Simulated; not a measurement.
I need an atomisation energy of CH4AlFSi, SMILES [F][Al]1[CH2][SiH2]1. Use the program, Python API. Level of theory (for the species named): r2scan0, pcseg-2 basis, multiplicity 1.

```xyz
8

F    -0.8238    0.0481    3.0542
Al   -0.3452    0.0734    1.3207
C     0.7202    0.6431   -0.2183
Si   -0.3053   -0.6256   -0.9661
H     1.8181    0.3203   -0.1805
H     0.5633    1.6902   -0.5636
H    -1.6348   -0.1845   -1.5205
H     0.0996   -2.0220   -0.9817
```

`tae.py`
```python
"""Atomisation energy of CH4AlFSi at the given geometry."""

from collections import Counter

import dft as az
from ase import Atoms


def total_energy(molecule, charge=0, unpaired=0):
    calc = (
        molecule.calculation()
        .basis(gaussian="pcseg-2")
        .functional("R2SCAN0")
    )
    if charge:
        calc = calc.charge(charge)
    if unpaired:
        calc = calc.spin("collinear", total=unpaired)
    report = calc.run(threads=1, pin="off").report
    if report["published_state_doubts"]:
        print("  doubts:", report["published_state_doubts"])
    return report["free_energy_ev"]


def main() -> None:
    atoms = Atoms(["F", "Al", "C", "Si", "H", "H", "H", "H"], positions=[
        (-0.8238, 0.0481, 3.0542),
        (-0.3452, 0.0734, 1.3207),
        (0.7202, 0.6431, -0.2183),
        (-0.3053, -0.6256, -0.9661),
        (1.8181, 0.3203, -0.1805),
        (0.5633, 1.6902, -0.5636),
        (-1.6348, -0.1845, -1.5205),
        (0.0996, -2.022, -0.9817),
    ])
    system = az.Crystal.molecule_from_ase(atoms)

    # Hund ground states
    unpaired = {"F": 1, "Al": 1, "C": 2, "Si": 2, "H": 1}
    counts = Counter(site.symbol for site in system.cartesian_sites)
    atom_energy = {s: total_energy(az.Crystal.molecule().atom(s, (0, 0, 0)), 0, unpaired[s]) for s in counts}
    whole = total_energy(system, 0, 0)
    for s, e in atom_energy.items():
        print(f"{s:2s} x{counts[s]}  {e:14.5f} eV")
    print(f"CH4AlFSi: {whole:.5f} eV")
    split = sum(counts[s] * e for s, e in atom_energy.items()) - whole
    print(f"atomisation energy (no zero-point term): {split:.3f} eV, {split / sum(counts.values()):.3f} eV an atom")


if __name__ == "__main__":
    main()
```

```console
$ python tae.py
F  x1     -2713.46962 eV
Al x1     -6594.10410 eV
C  x1     -1029.46846 eV
Si x1     -7873.41566 eV
H  x4       -13.60583 eV
CH4AlFSi: -18291.07387 eV
atomisation energy (no zero-point term): 26.193 eV, 3.274 eV an atom
```

26.193 eV from the electronic energies, without the zero-point term.

These settings explore the input space; basis and method may be short of convergence. The geometry is a force-field or estimated start, not a minimum of this method, and the basis set is short of its limit. All parts are taken at fixed geometry, without zero-point energy. The whole script took 24 s on 1 thread of Arm Neoverse N1 (shared host), peak memory 0.38 GiB.
